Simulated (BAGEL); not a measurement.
# CH2FI (SMILES FCI): RASCI/x2c-SVPall (DKH2, density fitting with AutoAux, max holes 2, max particles 1, ras first 29, ras sizes (5, 5, 5))

Aim: the energy difference between two shapes of CH2FI at RASCI/x2c-SVPall (DKH2, density fitting with AutoAux, max holes 2, max particles 1, ras first 29, ras sizes (5, 5, 5)), from 2 runs. 

The calculation is run with BAGEL 1.2.2.

4 further runs of the same task are left out: 1 that didn't finish, 3 set aside as unsound or not needed.

### Step 1. The molecule

CH2FI has 5 atoms, charge 0, and is taken as a singlet. SMILES: `FCI`. The coordinates come from a PBE0-D4/def2-TZVP relaxation.

Bond lengths: F1–C2 1.353 Å, C2–I3 2.142 Å, C2–H4 1.088 Å, C2–H5 1.088 Å. Angles: F1–C2–I3 111.0°, F1–C2–H4 109.9°, F1–C2–H5 109.9°, I3–C2–H4 106.6°, I3–C2–H5 106.6°, H4–C2–H5 112.7°.

### Step 2. A single-point energy at RASCI/x2c-SVPall (DKH2, density fitting with AutoAux, max holes 2, max particles 1, ras first 29, ras sizes (5, 5, 5))

The input, rasci.json:

```json
{ "bagel" : [

{
  "title" : "molecule",
  "basis" : "x2c-svpall.json",
  "df_basis" : "x2c-svpall-autoaux.json",
  "angstrom" : true,
  "dkh" : true,
  "geometry" : [
    { "atom" : "F", "xyz" : [       1.196300,       0.710900,      -0.175500 ] },
    { "atom" : "C", "xyz" : [       0.160600,      -0.114100,       0.103400 ] },
    { "atom" : "I", "xyz" : [      -1.632300,       0.547900,      -0.864200 ] },
    { "atom" : "H", "xyz" : [       0.368100,      -1.112000,      -0.277200 ] },
    { "atom" : "H", "xyz" : [      -0.042700,      -0.106200,       1.172200 ] }
  ]
},

{
  "title" : "hf"
},

{
  "title" : "ras",
  "nstate" : 2,
  "active" : [[29, 30, 31, 32, 33], [34, 35, 36, 37, 38], [39, 40, 41, 42, 43]],
  "max_holes" : 2,
  "max_particles" : 1,
  "thresh" : 1.0e-7
}

]}
```

The basis set x2c-SVPall is read from a file made from the Basis Set Exchange's data (not shown).

The run is started by

```
BAGEL_NUM_THREADS=1 BAGEL rasci.json > rasci.out
```

The log of the run:

```text
* using 1 threads per process

  ===============================================================
  ===============================================================

  *** Geometry ***

  { "atom" : "F", "xyz" : [      2.260679,      1.343406,     -0.331647 ] },
  { "atom" : "C", "xyz" : [      0.303490,     -0.215618,      0.195398 ] },
  { "atom" : "I", "xyz" : [     -3.084600,      1.035381,     -1.633101 ] },
  { "atom" : "H", "xyz" : [      0.695608,     -2.101375,     -0.523832 ] },
  { "atom" : "H", "xyz" : [     -0.080691,     -0.200689,      2.215137 ] },

  Number of auxiliary basis functions:      638

  Since a DF basis is specified, we compute 2- and 3-index integrals:
    o Being stored without compression. Storage requirement is 0.028 GB

  Number of basis functions:       74
  Number of electrons      :       70

    * METHOD: MOLECULE                             0.36

  *** RHF ***

  === Nuclear Repulsion ===
   218.1697070538

      * DIIS with orbital gradients will be used.

[... 6 lines left out ...]
    * SCF iteration converged.
[... 1 line left out ...]
    * Permanent dipole moment:
[... 79 lines left out ...]
      5  0     -7248.20451172     3.63e-07      0.41
      5  1     -7247.98327540     2.97e-06      0.00
                 * taskaa                                      0.01
                 * taskbb                                      0.02
                 * taskab                                      0.14
                 * taskaa                                      0.01
                 * taskbb                                      0.04
                 * taskab                                      0.11

      6  0 *   -7248.20451172     8.39e-08      0.38
      6  1     -7247.98327583     8.73e-07      0.00
                 * taskaa                                      0.01
                 * taskbb                                      0.03
                 * taskab                                      0.13

      7  0 *   -7248.20451172     8.39e-08      0.20
      7  1     -7247.98327586     2.27e-07      0.00
                 * taskaa                                      0.01
                 * taskbb                                      0.03
                 * taskab                                      0.12

      8  0 *   -7248.20451172     8.39e-08      0.16
      8  1 *   -7247.98327587     6.45e-08      0.00

     * ci vector   0, <S^2> = 0.0000, E =    -7248.20451172
       22222-22...-.....     0.9847094508
       2222.-222..-.....    -0.0856936272

     * ci vector   1, <S^2> = -0.0000, E =    -7247.98327587
       22222-2ba..-.....    -0.6774479634
       22222-2ab..-.....    -0.6774479634
       22222-2b.a.-.....    -0.1243345058
       22222-2a.b.-.....    -0.1243345058
       2222a-2b2..-.....    -0.1041665394
       2222b-2a2..-.....    -0.1041665394

    * METHOD: RAS                                  3.46

  ===============================================================
```

Wall time 6.9 s (1 thread of Intel Xeon Platinum 8488C (Sapphire Rapids), shared host); peak memory 0.14 GiB.

### Step 3. The distorted shape at the same level

The input, input.json:

```json
{ "bagel" : [

{
  "title" : "molecule",
  "basis" : "x2c-svpall.json",
  "df_basis" : "x2c-svpall-autoaux.json",
  "angstrom" : true,
  "dkh" : true,
  "geometry" : [
    { "atom" : "F", "xyz" : [    1.147116,    0.692585,   -0.137584 ] },
    { "atom" : "C", "xyz" : [    0.234361,   -0.197228,    0.070321 ] },
    { "atom" : "I", "xyz" : [   -1.532450,    0.474015,   -0.747369 ] },
    { "atom" : "H", "xyz" : [    0.402615,   -1.185146,   -0.137596 ] },
    { "atom" : "H", "xyz" : [    0.040450,   -0.097359,    1.236778 ] }
  ]
},
{
  "title" : "hf"
},
{
  "title" : "ras",
  "nstate" : 2,
  "active" : [[29, 30, 31, 32, 33], [34, 35, 36, 37, 38], [39, 40, 41, 42, 43]],
  "max_holes" : 2,
  "max_particles" : 1,
  "thresh" : 1.0e-7
}

]}
```

The basis set x2c-SVPall is read from a file made from the Basis Set Exchange's data (not shown).

The run is started by

```
BAGEL_NUM_THREADS=1 BAGEL input.json > input.out
```

The log of the run:

```text
* using 1 threads per process

  ===============================================================
  ===============================================================

  *** Geometry ***

  { "atom" : "F", "xyz" : [      2.167735,      1.308796,     -0.259996 ] },
  { "atom" : "C", "xyz" : [      0.442878,     -0.372707,      0.132887 ] },
  { "atom" : "I", "xyz" : [     -2.895911,      0.895759,     -1.412323 ] },
  { "atom" : "H", "xyz" : [      0.760832,     -2.239601,     -0.260019 ] },
  { "atom" : "H", "xyz" : [      0.076439,     -0.183982,      2.337172 ] },

  Number of auxiliary basis functions:      638

  Since a DF basis is specified, we compute 2- and 3-index integrals:
    o Being stored without compression. Storage requirement is 0.028 GB

  Number of basis functions:       74
  Number of electrons      :       70

    * METHOD: MOLECULE                             0.33

  *** RHF ***

  === Nuclear Repulsion ===
   227.8047381345

      * DIIS with orbital gradients will be used.

[... 6 lines left out ...]
    * SCF iteration converged.
[... 1 line left out ...]
    * Permanent dipole moment:
[... 107 lines left out ...]
                 * taskab                                      0.11

      9  0 *   -7248.18293389     2.20e-08      0.18
      9  1     -7247.94648509     1.34e-06      0.00
                 * taskaa                                      0.01
                 * taskbb                                      0.02
                 * taskab                                      0.11

     10  0 *   -7248.18293389     2.19e-08      0.18
     10  1     -7247.94648522     6.87e-07      0.00
                 * taskaa                                      0.01
                 * taskbb                                      0.02
                 * taskab                                      0.11

     11  0 *   -7248.18293389     2.20e-08      0.18
     11  1     -7247.94648525     2.59e-07      0.00
                 * taskaa                                      0.01
                 * taskbb                                      0.02
                 * taskab                                      0.11

     12  0 *   -7248.18293389     2.19e-08      0.14
     12  1 *   -7247.94648525     8.83e-08      0.00

     * ci vector   0, <S^2> = -0.0000, E =    -7248.18293389
       22222-22...-.....    -0.9852506024
       2222.-222..-.....     0.0628124543

     * ci vector   1, <S^2> = 0.0000, E =    -7247.94648525
       22222-2ab..-.....    -0.6716684908
       22222-2ba..-.....    -0.6716684908
       22222-2a.b.-.....    -0.1486870698
       22222-2b.a.-.....    -0.1486870698
       2222b-2a2..-.....    -0.0686334068
       2222a-2b2..-.....    -0.0686334068
       22222-2a..b-.....     0.0593998961
       22222-2b..a-.....     0.0593998961

    * METHOD: RAS                                  4.39

  ===============================================================
```

Wall time 7.5 s (1 thread of Intel Xeon Platinum 8488C (Sapphire Rapids), shared host); peak memory 0.14 GiB.

### Step 4. Outcome

Level: RASCI/x2c-SVPall (DKH2, density fitting with AutoAux, max holes 2, max particles 1, ras first 29, ras sizes (5, 5, 5)).

| quantity | value |
| --- | --- |
| first shape: energy of the lowest of 2 roots | -7248.20451 Eh |
| first shape: lowest excitation energy | 6.02 eV |
| distorted shape: energy of the lowest of 2 roots | -7248.18293 Eh |
| distorted shape: lowest excitation energy | 6.43 eV |
| energy change with the atoms displaced | 0.587 eV |

With the atoms displaced the energy rises by 0.59 eV (13.5 kcal/mol). The first shape isn't relaxed at this level, so the change isn't measured from a minimum. 
